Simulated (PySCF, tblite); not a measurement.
# C5H6O3: Lewis adducts, NMR shifts

Wanted: Lewis adducts, NMR shifts for C5H6O3 (`COC1=CC(=O)OC1`).

Computed with tblite 0.8.0 and PySCF 2.14.0 and routines of our own; the level stands in each step. Atoms count from 0.

## Step 1: The starting structure

14 atoms, charge 0, multiplicity 1; geometry from: start built from the parent or by distance geometry.

## Step 2: Optimising the geometry with GFN2-xTB

The job: settings as JSON, then the geometry in Å.

```
{"job": {"kind": "relax", "xc": "GFN2-xTB", "basis": "xTB"}, "charge": 0, "multiplicity": 1}
C     -2.208600    -0.417500    -0.029800
O     -0.991300    -1.026600    -0.351600
C      0.155800    -0.291400    -0.110400
C      0.263300     0.975400     0.321600
C      1.696800     1.234000     0.373800
O      2.180700     2.288900     0.717000
O      2.387200     0.156600    -0.092800
C      1.468700    -0.872200    -0.407200
H     -3.014200    -1.133100    -0.245600
H     -2.389800     0.472000    -0.643500
H     -2.289900    -0.157000     1.031200
H     -0.483500     1.666900     0.650200
H      1.650900    -1.758200     0.222200
H      1.572600    -1.138700    -1.479200
```

On the command line:

```bash
> OMP_NUM_THREADS=1 python redox_run.py task.json out
```

This one command runs all jobs of the session in turn.

Standard output:

```text
step      E/eV     max force
  0    -706.17359    2.882
  1    -706.27622    1.654
  2    -706.29679    1.032
  3    -706.31612    0.442
  4    -706.32777    0.208
  5    -706.33096    0.155
  6    -706.33259    0.122
  7    -706.33380    0.124
  8    -706.33438    0.095
  9    -706.33461    0.038
 10    -706.33475    0.036
 11    -706.33493    0.044
 12    -706.33510    0.045
 13    -706.33530    0.049
 14    -706.33550    0.051
 15    -706.33570    0.034
 16    -706.33584    0.031
 17    -706.33593    0.028
 18    -706.33602    0.030
 19    -706.33612    0.031
 20    -706.33623    0.028
 21    -706.33633    0.028
 22    -706.33640    0.021
 23    -706.33644    0.018
 24    -706.33648    0.016
 25    -706.33650    0.015
 26    -706.33651    0.010
 27    -706.33652    0.009
```

Along the way:

| step | energy from step 0 (eV) | largest force (eV/Å) |
| --- | --- | --- |
| 0 | 0.0000 | 2.8821 |
| 1 | -0.1026 | 1.6538 |
| 2 | -0.1232 | 1.0318 |
| 3 | -0.1425 | 0.4423 |
| 4 | -0.1542 | 0.2081 |
| 5 | -0.1574 | 0.1549 |
| 6 | -0.1590 | 0.1223 |
| 7 | -0.1602 | 0.1241 |
| 8 | -0.1608 | 0.0953 |
| 9 | -0.1610 | 0.0381 |
| 10 | -0.1612 | 0.0358 |
| 11 | -0.1613 | 0.0443 |
| 12 | -0.1615 | 0.0452 |
| 13 | -0.1617 | 0.0487 |
| 14 | -0.1619 | 0.0514 |
| 15 | -0.1621 | 0.0344 |
| 16 | -0.1622 | 0.0311 |
| 17 | -0.1623 | 0.0279 |
| 18 | -0.1624 | 0.0304 |
| 19 | -0.1625 | 0.0314 |
| 20 | -0.1626 | 0.0283 |
| 21 | -0.1627 | 0.0283 |
| 22 | -0.1628 | 0.0213 |
| 23 | -0.1629 | 0.0177 |
| 24 | -0.1629 | 0.0161 |
| 25 | -0.1629 | 0.0148 |
| 26 | -0.1629 | 0.0100 |
| 27 | -0.1629 | 0.0085 |

Close pairs (by a distance rule), those that changed most:

| bond | before (Å) | after (Å) | change (Å) |
| --- | --- | --- | --- |
| O1–C2 | 1.384 | 1.332 | -0.052 |
| C2–C7 | 1.466 | 1.505 | +0.039 |
| C0–O1 | 1.399 | 1.416 | +0.018 |
| C7–H13 | 1.110 | 1.096 | -0.014 |
| C4–O5 | 1.210 | 1.197 | -0.013 |
| C0–H8 | 1.099 | 1.088 | -0.011 |
| O6–C7 | 1.415 | 1.405 | -0.010 |
| C4–O6 | 1.362 | 1.370 | +0.008 |

The next job starts from the end point, and lists it.

## Step 3: Infrared spectrum with GFN2-xTB

The job: settings as JSON, then the geometry in Å.

```
{"job": {"kind": "ir", "xc": "GFN2-xTB", "basis": "xTB"}, "charge": 0, "multiplicity": 1}
C     -2.230655    -0.430571    -0.034218
O     -0.980250    -1.026413    -0.329454
C      0.097660    -0.275073    -0.112328
C      0.260134     0.976314     0.341264
C      1.695479     1.265074     0.369561
O      2.265073     2.262334     0.708115
O      2.361731     0.155828    -0.079192
C      1.451577    -0.862852    -0.405892
H     -2.983588    -1.179071    -0.269980
H     -2.389511     0.461711    -0.644673
H     -2.292359    -0.161328     1.023077
H     -0.469262     1.697531     0.648656
H      1.652968    -1.751266     0.202762
H      1.559646    -1.133165    -1.462031
```

Standard output:

```text
mode    cm-1     km/mol
  1     122.6      0.06
  2     154.5      5.90
  3     195.5      5.75
  4     198.9      1.55
  5     233.0     17.08
  6     418.2      3.55
  7     494.4      0.84
  8     500.3      1.76
  9     613.0     21.48
 10     674.6      5.50
 11     684.8     15.82
 12     789.6     56.14
 13     915.6     77.78
 14     941.2     11.19
 15     961.6      0.09
 16    1030.3     48.67
 17    1082.1    106.21
 18    1103.8    135.39
 19    1118.3      3.93
 20    1119.8      0.13
 21    1143.0      1.38
 22    1209.1     17.57
 23    1239.0    136.84
 24    1293.9     78.74
 25    1395.2      2.16
 26    1434.6     17.81
 27    1454.7      9.72
 28    1467.4      5.20
 29    1663.7    657.22
 30    1809.5    539.29
 31    2917.9      7.74
 32    2944.2     13.00
 33    2963.7     21.81
 34    2974.0     19.56
 35    3043.9      5.46
 36    3186.2      3.98
ZPE 272.103  H(298)-E 293.971  G(298)-E 188.727 kJ/mol  S 352.99 J/(mol K)
```

The strongest bands and the atoms that carry them (share of the mass-weighted mode):

| cm⁻¹ | km/mol | atoms |
| --- | --- | --- |
| 790 | 56.1 | H11 61 %, C3 24 % |
| 916 | 77.8 | O6 33 %, C3 32 %, C7 10 % |
| 1082 | 106.2 | C4 34 %, H11 23 %, O6 18 %, C7 14 % |
| 1104 | 135.4 | O6 35 %, C7 23 %, C4 13 % |
| 1239 | 136.8 | H12 25 %, H13 25 %, C2 14 % |
| 1294 | 78.7 | C2 49 %, C7 21 % |
| 1664 | 657.2 | C2 57 %, C3 33 % |
| 1810 | 539.3 | C4 62 %, O5 34 % |

## Step 4: Geometry optimisation at PBE0-D3(BJ)/ma-def2-SVP

The job, as its differences from that of step 3:

```diff
@@ -1,2 +1,2 @@
-{"job": {"kind": "ir", "xc": "GFN2-xTB", "basis": "xTB"}, "charge": 0, "multiplicity": 1}
+{"job": {"xc": "PBE0", "basis": "ma-def2-SVP", "d3": "d3bj", "grid": 1, "kind": "geom"}, "charge": 0, "multiplicity": 1}
 C     -2.230655    -0.430571    -0.034218
```

Standard output:

```text
step   0  E = -419.05123270  max force = 0.013107
step   1  E = -419.05196674  max force = 0.001013
step   2  E = -419.05195560  max force = 0.000360
step   3  E = -419.05194876  max force = 0.000334
step   4  E = -419.05195081  max force = 0.000253
optimisation converged
```

Run time: 37 s. Hardware: 1 thread of Intel Xeon 6975P-C, shared host; peak memory 0.69 GiB.

The steps of the relaxation:

| step | energy from step 0 (eV) | largest force component (eV/Å) |
| --- | --- | --- |
| 0 | 0.0000 | 0.6740 |
| 1 | -0.0200 | 0.0521 |
| 2 | -0.0197 | 0.0185 |
| 3 | -0.0195 | 0.0172 |
| 4 | -0.0195 | 0.0130 |

Close pairs (by a distance rule), those that changed most:

| bond | before (Å) | after (Å) | change (Å) |
| --- | --- | --- | --- |
| C3–H11 | 1.071 | 1.086 | +0.016 |
| O1–C2 | 1.332 | 1.320 | -0.012 |
| C0–H10 | 1.093 | 1.102 | +0.009 |
| C0–H9 | 1.093 | 1.102 | +0.009 |
| C0–H8 | 1.088 | 1.096 | +0.008 |
| C2–C7 | 1.505 | 1.497 | -0.008 |
| C7–H13 | 1.096 | 1.103 | +0.007 |
| C7–H12 | 1.096 | 1.103 | +0.007 |

The final coordinates are the input of the step that follows.

| at the end point | value |
| --- | --- |
| point group (found at 0.08 Å tolerance) | Cs |
| rotational constants (GHz, main isotopes) | 5.115, 1.414, 1.124 |
| dipole moment (D) | 6.16 |

## Step 5: Single point (C5H6O3): wB97X-D3(BJ)/ma-def2-SVP

Geometry: PBE0-D3(BJ)/ma-def2-SVP.

The job: settings as JSON, then the geometry in Å.

```
{"job": {"kind": "sp", "xc": "wB97X", "basis": "ma-def2-SVP", "d3": "d3bj", "grid": 2}, "charge": 0, "multiplicity": 1}
C     -2.227254    -0.397578     0.056606
O     -0.992268    -1.007902    -0.260281
C      0.094490    -0.276074    -0.103579
C      0.284668     0.992485     0.310792
C      1.730048     1.252380     0.267397
O      2.340226     2.245435     0.540192
O      2.359366     0.111777    -0.168313
C      1.416069    -0.898584    -0.429601
H     -3.007472    -1.139505    -0.146603
H     -2.390285     0.494617    -0.569026
H     -2.255176    -0.110111     1.120020
H     -0.436131     1.740634     0.628375
H      1.616198    -1.781463     0.200524
H      1.469632    -1.207178    -1.487164
```

Standard output:

```text
coarse grid: 12408 points
cycle   1  E = -419.3341695637  dE =  1.902e+00  |g| = 1.016e+00  |ddm| = 5.604e+00
cycle   2  E = -419.2391165890  dE =  9.505e-02  |g| = 1.313e+00  |ddm| = 5.003e+00
cycle   3  E = -419.5500993546  dE = -3.110e-01  |g| = 1.358e-01  |ddm| = 2.783e+00
cycle   4  E = -419.5530465068  dE = -2.947e-03  |g| = 7.345e-02  |ddm| = 2.770e-01
cycle   5  E = -419.5541089870  dE = -1.062e-03  |g| = 1.306e-02  |ddm| = 1.168e-01
cycle   6  E = -419.5541710406  dE = -6.205e-05  |g| = 5.324e-03  |ddm| = 4.529e-02
cycle   7  E = -419.5541832158  dE = -1.218e-05  |g| = 1.620e-03  |ddm| = 1.731e-02
cycle   8  E = -419.5541853330  dE = -2.117e-06  |g| = 8.389e-04  |ddm| = 1.054e-02
final grid: 121896 points
cycle   9  E = -419.6346045222  dE = -2.902e-05  |g| = 8.690e-03  |ddm| = 6.782e-02
cycle  10  E = -419.6346010669  dE =  3.455e-06  |g| = 1.002e-02  |ddm| = 2.882e-02
cycle  11  E = -419.6346182960  dE = -1.723e-05  |g| = 5.864e-04  |ddm| = 1.496e-02
cycle  12  E = -419.6346183547  dE = -5.863e-08  |g| = 3.080e-04  |ddm| = 1.464e-03
cycle  13  E = -419.6346183736  dE = -1.894e-08  |g| = 9.777e-05  |ddm| = 7.488e-04
cycle  14  E = -419.6346183756  dE = -2.036e-09  |g| = 1.573e-05  |ddm| = 1.781e-04
converged SCF energy = -419.6346183756
```

Wall time 7 s (1 thread of Intel Xeon 6975P-C, shared host); peak memory 0.91 GiB.

## Step 6: Relaxing the molecule with GFN2-xTB

This step treats C5H7O3−, `CO[C@H]1C=C([O-])OC1`.

The job: settings as JSON, then the geometry in Å.

```
{"job": {"kind": "relax", "xc": "GFN2-xTB", "basis": "xTB"}, "charge": -1, "multiplicity": 1}
C     -2.211000    -0.403700     0.051300
O     -1.003000    -0.999200    -0.283300
C      0.111900    -0.283700    -0.100400
C      0.282200     1.007100     0.290200
C      1.726800     1.248500     0.278700
O      2.329200     2.243700     0.531400
O      2.359800     0.117600    -0.179300
C      1.427500    -0.889600    -0.424600
H     -2.998500    -1.146300    -0.147800
H     -2.399600     0.491900    -0.563700
H     -2.262100    -0.114100     1.113100
H     -0.444600     1.733900     0.628200
H      1.605000    -1.779100     0.217100
H      1.477100    -1.209100    -1.496000
H     -0.207400     0.061500    -1.116000
```

Standard output:

```text
step      E/eV     max force
  0    -721.72175    9.760
  1    -723.71688    8.823
  2    -724.58146    3.314
  3    -724.95804    1.803
  4    -725.22454    1.342
  5    -725.32584    0.757
  6    -725.40957    0.614
  7    -725.44626    0.521
  8    -725.48185    0.427
  9    -725.51843    0.530
 10    -725.54665    0.476
 11    -725.56368    0.395
 12    -725.57658    0.301
 13    -725.58939    0.391
 14    -725.60196    0.437
 15    -725.61317    0.299
 16    -725.62298    0.249
 17    -725.63217    0.254
 18    -725.64079    0.241
 19    -725.64730    0.199
 20    -725.65217    0.170
 21    -725.65653    0.185
 22    -725.66036    0.164
 23    -725.66405    0.152
 24    -725.66742    0.124
 25    -725.67043    0.138
 26    -725.67330    0.138
 27    -725.67585    0.114
 28    -725.67798    0.118
 29    -725.68011    0.169
 30    -725.68266    0.204
 31    -725.68587    0.214
 32    -725.69016    0.162
 33    -725.69455    0.156
 34    -725.69752    0.150
 35    -725.70078    0.166
 36    -725.70449    0.172
 37    -725.70894    0.188
 38    -725.71420    0.221
 39    -725.71985    0.199
 40    -725.72465    0.201
 41    -725.72786    0.210
 42    -725.72934    0.191
 43    -725.73247    0.169
 44    -725.73512    0.175
 45    -725.73823    0.141
 46    -725.73998    0.089
 47    -725.74139    0.089
 48    -725.74286    0.097
 49    -725.74489    0.131
 50    -725.74726    0.178
 51    -725.74952    0.144
 52    -725.75255    0.135
 53    -725.75502    0.140
 54    -725.75768    0.129
 55    -725.76013    0.130
 56    -725.76166    0.090
 57    -725.76242    0.081
 58    -725.76283    0.086
 59    -725.76337    0.043
 60    -725.76392    0.046
 61    -725.76424    0.044
 62    -725.76452    0.036
 63    -725.76472    0.033
 64    -725.76490    0.034
 65    -725.76506    0.030
 66    -725.76521    0.030
 67    -725.76533    0.024
 68    -725.76540    0.026
 69    -725.76546    0.022
 70    -725.76549    0.014
 71    -725.76551    0.010
 72    -725.76553    0.008
```

Step by step: (not every step is listed)

| step | energy from step 0 (eV) | largest force (eV/Å) |
| --- | --- | --- |
| 0 | 0.0000 | 9.7603 |
| 1 | -1.9951 | 8.8229 |
| 2 | -2.8597 | 3.3144 |
| 3 | -3.2363 | 1.8026 |
| 4 | -3.5028 | 1.3418 |
| 5 | -3.6041 | 0.7567 |
| 6 | -3.6878 | 0.6137 |
| 7 | -3.7245 | 0.5211 |
| 8 | -3.7601 | 0.4267 |
| 13 | -3.8676 | 0.3911 |
| 18 | -3.9190 | 0.2408 |
| 23 | -3.9423 | 0.1521 |
| 28 | -3.9562 | 0.1183 |
| 33 | -3.9728 | 0.1564 |
| 38 | -3.9924 | 0.2205 |
| 43 | -4.0107 | 0.1690 |
| 48 | -4.0211 | 0.0973 |
| 53 | -4.0333 | 0.1395 |
| 58 | -4.0411 | 0.0856 |
| 63 | -4.0430 | 0.0329 |
| 67 | -4.0436 | 0.0241 |
| 68 | -4.0436 | 0.0259 |
| 69 | -4.0437 | 0.0217 |
| 70 | -4.0437 | 0.0145 |
| 71 | -4.0438 | 0.0103 |
| 72 | -4.0438 | 0.0078 |

Distances of close pairs at the start and the end, largest changes first:

| bond | before (Å) | after (Å) | change (Å) |
| --- | --- | --- | --- |
| O1–C2 | 1.337 | 1.469 | +0.131 |
| C2–C3 | 1.359 | 1.471 | +0.112 |
| C3–C4 | 1.465 | 1.367 | -0.098 |
| C4–O6 | 1.375 | 1.450 | +0.076 |
| C2–C7 | 1.484 | 1.537 | +0.053 |
| C4–O5 | 1.190 | 1.233 | +0.042 |
| C7–H13 | 1.119 | 1.102 | -0.017 |
| C7–H12 | 1.111 | 1.098 | -0.013 |

The final coordinates are the input of the step that follows.

## Step 7: Infrared spectrum with GFN2-xTB

The job: settings as JSON, then the geometry in Å.

```
{"job": {"kind": "ir", "xc": "GFN2-xTB", "basis": "xTB"}, "charge": -1, "multiplicity": 1}
C     -2.160770    -0.442319     0.231627
O     -0.916223    -1.029513     0.025465
C      0.040748    -0.116188    -0.612547
C      0.346871     1.133339     0.101609
C      1.622979     1.144206     0.590893
O      2.278261     1.960185     1.242255
O      2.284208    -0.082003     0.187415
C      1.405053    -0.823558    -0.602435
H     -2.810265    -1.204798     0.667295
H     -2.601627    -0.093323    -0.717531
H     -2.096229     0.412972     0.915563
H     -0.347706     1.944292     0.220376
H      1.290077    -1.832643    -0.185389
H      1.814111    -0.910435    -1.622300
H     -0.356132     0.019269    -1.643282
```

Standard output:

```text
mode    cm-1     km/mol
  1      56.8      5.40
  2     103.3      4.29
  3     156.8      0.49
  4     193.0      2.33
  5     240.5      4.08
  6     375.4      1.94
  7     442.9      7.22
  8     511.3     21.02
  9     526.4     42.03
 10     625.6     25.61
 11     650.7     11.22
 12     715.7     69.62
 13     792.2    146.63
 14     833.6    180.81
 15     973.0     97.91
 16    1007.8      8.91
 17    1054.1     58.40
 18    1077.7     54.78
 19    1100.8    111.62
 20    1139.2      5.93
 21    1163.0     73.17
 22    1170.7      1.50
 23    1199.6     17.57
 24    1245.1     65.11
 25    1306.4     64.19
 26    1319.8     14.63
 27    1350.5    109.03
 28    1396.9      8.93
 29    1475.8      0.96
 30    1481.7      5.49
 31    1505.3      2.01
 32    1786.5    915.52
 33    2658.0    214.68
 34    2817.5     82.29
 35    2820.5    198.90
 36    2893.1     68.32
 37    2898.6     67.25
 38    2966.5     82.42
 39    3115.1    107.82
ZPE 293.970  H(298)-E 317.324  G(298)-E 208.972 kJ/mol  S 363.42 J/(mol K)
```

Which atoms move in the most intense modes:

| cm⁻¹ | km/mol | atoms |
| --- | --- | --- |
| 792 | 146.6 | C2 28 %, O1 17 %, C7 14 %, C3 13 % |
| 834 | 180.8 | O6 48 %, C4 17 %, C2 10 % |
| 1101 | 111.6 | C7 31 %, O6 21 %, H14 13 %, C3 13 % |
| 1350 | 109.0 | H14 38 %, C3 32 %, O5 14 % |
| 1786 | 915.5 | C4 68 %, O5 19 %, C3 12 % |
| 2658 | 214.7 | H14 93 % |
| 2820 | 198.9 | H9 66 %, H13 22 % |
| 3115 | 107.8 | H11 92 % |

## Step 8: Relaxing the molecule at PBE0-D3(BJ)/ma-def2-SVP

This step treats C5H7O3−, `CO[C@H]1C=C([O-])OC1`.

The job, as its differences from that of step 7:

```diff
@@ -1,2 +1,2 @@
-{"job": {"kind": "ir", "xc": "GFN2-xTB", "basis": "xTB"}, "charge": -1, "multiplicity": 1}
+{"job": {"xc": "PBE0", "basis": "ma-def2-SVP", "d3": "d3bj", "grid": 1, "kind": "geom"}, "charge": -1, "multiplicity": 1}
 C     -2.160770    -0.442319     0.231627
```

Standard output:

```text
step   0  E = -419.67701990  max force = 0.028895
step   1  E = -419.67911911  max force = 0.003684
step   2  E = -419.67966362  max force = 0.001734
step   3  E = -419.67977961  max force = 0.003016
step   4  E = -419.67984763  max force = 0.001476
step   5  E = -419.67987798  max force = 0.000621
step   6  E = -419.67988986  max force = 0.000258
optimisation converged
```

It took 57 s on 1 thread of Intel Xeon 6975P-C, shared host; peak memory 0.72 GiB.

The steps of the relaxation:

| step | energy from step 0 (eV) | largest force component (eV/Å) |
| --- | --- | --- |
| 0 | 0.0000 | 1.4858 |
| 1 | -0.0571 | 0.1894 |
| 2 | -0.0719 | 0.0892 |
| 3 | -0.0751 | 0.1551 |
| 4 | -0.0769 | 0.0759 |
| 5 | -0.0778 | 0.0319 |
| 6 | -0.0781 | 0.0133 |

Distances of close pairs at the start and the end, largest changes first:

| bond | before (Å) | after (Å) | change (Å) |
| --- | --- | --- | --- |
| C3–C4 | 1.367 | 1.402 | +0.035 |
| C4–O6 | 1.450 | 1.421 | -0.029 |
| C3–H11 | 1.074 | 1.089 | +0.015 |
| C0–H9 | 1.103 | 1.115 | +0.012 |
| C0–H10 | 1.097 | 1.109 | +0.012 |
| C0–H8 | 1.092 | 1.103 | +0.011 |
| O6–C7 | 1.395 | 1.405 | +0.010 |
| C0–O1 | 1.391 | 1.383 | -0.009 |

The next job starts from the end point, and lists it.

| at the end point | value |
| --- | --- |
| point group (found at 0.08 Å tolerance) | C1 |
| rotational constants (GHz, main isotopes) | 4.202, 1.494, 1.229 |

## Step 9: Single point (C5H7O3−, CO[C@H]1C=C([O-])OC1): wB97X-D3(BJ)/ma-def2-SVP

Geometry: PBE0-D3(BJ)/ma-def2-SVP.

The job: settings as JSON, then the geometry in Å.

```
{"job": {"kind": "sp", "xc": "wB97X", "basis": "ma-def2-SVP", "d3": "d3bj", "grid": 2}, "charge": -1, "multiplicity": 1}
C     -2.128327    -0.326496     0.392781
O     -0.925109    -0.976766     0.190081
C      0.014453    -0.200360    -0.634630
C      0.371041     1.142634    -0.166513
C      1.626541     1.131548     0.457773
O      2.292172     1.971340     1.057890
O      2.190694    -0.163520     0.304443
C      1.364165    -0.911824    -0.550253
H     -2.767162    -0.963605     1.027049
H     -2.671727    -0.138315    -0.562519
H     -1.989853     0.650826     0.897294
H     -0.248967     2.036032    -0.222734
H      1.243285    -1.933550    -0.152928
H      1.827460    -0.973712    -1.555118
H     -0.420688    -0.253627    -1.658720
```

Standard output:

```text
coarse grid: 13032 points
cycle   1  E = -419.9587308157  dE =  1.546e+00  |g| = 1.049e+00  |ddm| = 5.893e+00
cycle   2  E = -419.9008895698  dE =  5.784e-02  |g| = 1.265e+00  |ddm| = 8.550e+00
cycle   3  E = -420.1863276126  dE = -2.854e-01  |g| = 1.212e-01  |ddm| = 5.868e+00
cycle   4  E = -420.1890483361  dE = -2.721e-03  |g| = 6.266e-02  |ddm| = 3.012e-01
cycle   5  E = -420.1898531656  dE = -8.048e-04  |g| = 1.460e-02  |ddm| = 1.749e-01
cycle   6  E = -420.1899057405  dE = -5.257e-05  |g| = 5.506e-03  |ddm| = 8.204e-02
cycle   7  E = -420.1899166937  dE = -1.095e-05  |g| = 1.291e-03  |ddm| = 5.288e-02
cycle   8  E = -420.1899182667  dE = -1.573e-06  |g| = 5.004e-04  |ddm| = 4.033e-02
final grid: 127272 points
cycle   9  E = -420.2711882346  dE = -2.832e-05  |g| = 9.537e-03  |ddm| = 7.270e-02
cycle  10  E = -420.2711826488  dE =  5.586e-06  |g| = 1.134e-02  |ddm| = 5.958e-02
cycle  11  E = -420.2712051926  dE = -2.254e-05  |g| = 4.380e-04  |ddm| = 2.532e-02
cycle  12  E = -420.2712052367  dE = -4.409e-08  |g| = 3.425e-04  |ddm| = 4.898e-03
cycle  13  E = -420.2712052647  dE = -2.795e-08  |g| = 8.749e-05  |ddm| = 2.490e-03
cycle  14  E = -420.2712052672  dE = -2.553e-09  |g| = 2.579e-05  |ddm| = 9.267e-04
converged SCF energy = -420.2712052672
```

It took 8.1 s on 1 thread of Intel Xeon 6975P-C, shared host; peak memory 0.92 GiB.

## Step 10: Single point (C₅H₇O₃−, CO[C@H]1C=C([O-])OC1): wB97X-D3(BJ)/ma-def2-SVP in dichloromethane

Geometry: PBE0-D3(BJ)/ma-def2-SVP.

The job, as its differences from that of step 9:

```diff
@@ -1,2 +1,2 @@
-{"job": {"kind": "sp", "xc": "wB97X", "basis": "ma-def2-SVP", "d3": "d3bj", "grid": 2}, "charge": -1, "multiplicity": 1}
+{"job": {"kind": "sp", "xc": "wB97X", "basis": "ma-def2-SVP", "d3": "d3bj", "grid": 2, "solvent": "dichloromethane"}, "charge": -1, "multiplicity": 1}
 C     -2.128327    -0.326496     0.392781
```

Standard output:

```text
final grid: 127272 points
cycle   1  E = -420.3566667790  dE = -3.328e-03  |g| = 3.726e-02  |ddm| = 2.109e+00
cycle   2  E = -420.3570142679  dE = -3.475e-04  |g| = 3.023e-02  |ddm| = 4.197e-01
cycle   3  E = -420.3572116248  dE = -1.974e-04  |g| = 8.543e-03  |ddm| = 1.083e-01
cycle   4  E = -420.3572457488  dE = -3.412e-05  |g| = 3.693e-03  |ddm| = 7.475e-02
cycle   5  E = -420.3572533909  dE = -7.642e-06  |g| = 9.465e-04  |ddm| = 3.438e-02
cycle   6  E = -420.3572539679  dE = -5.769e-07  |g| = 5.771e-04  |ddm| = 6.564e-03
cycle   7  E = -420.3572541288  dE = -1.609e-07  |g| = 1.487e-04  |ddm| = 5.321e-03
cycle   8  E = -420.3572541468  dE = -1.801e-08  |g| = 4.595e-05  |ddm| = 1.984e-03
cycle   9  E = -420.3572541479  dE = -1.098e-09  |g| = 1.896e-05  |ddm| = 2.803e-04
converged SCF energy = -420.3572541479
```

Wall time 8.5 s (1 thread of Intel Xeon 6975P-C, shared host); peak memory 1 GiB.

[end of part 1 of 4]
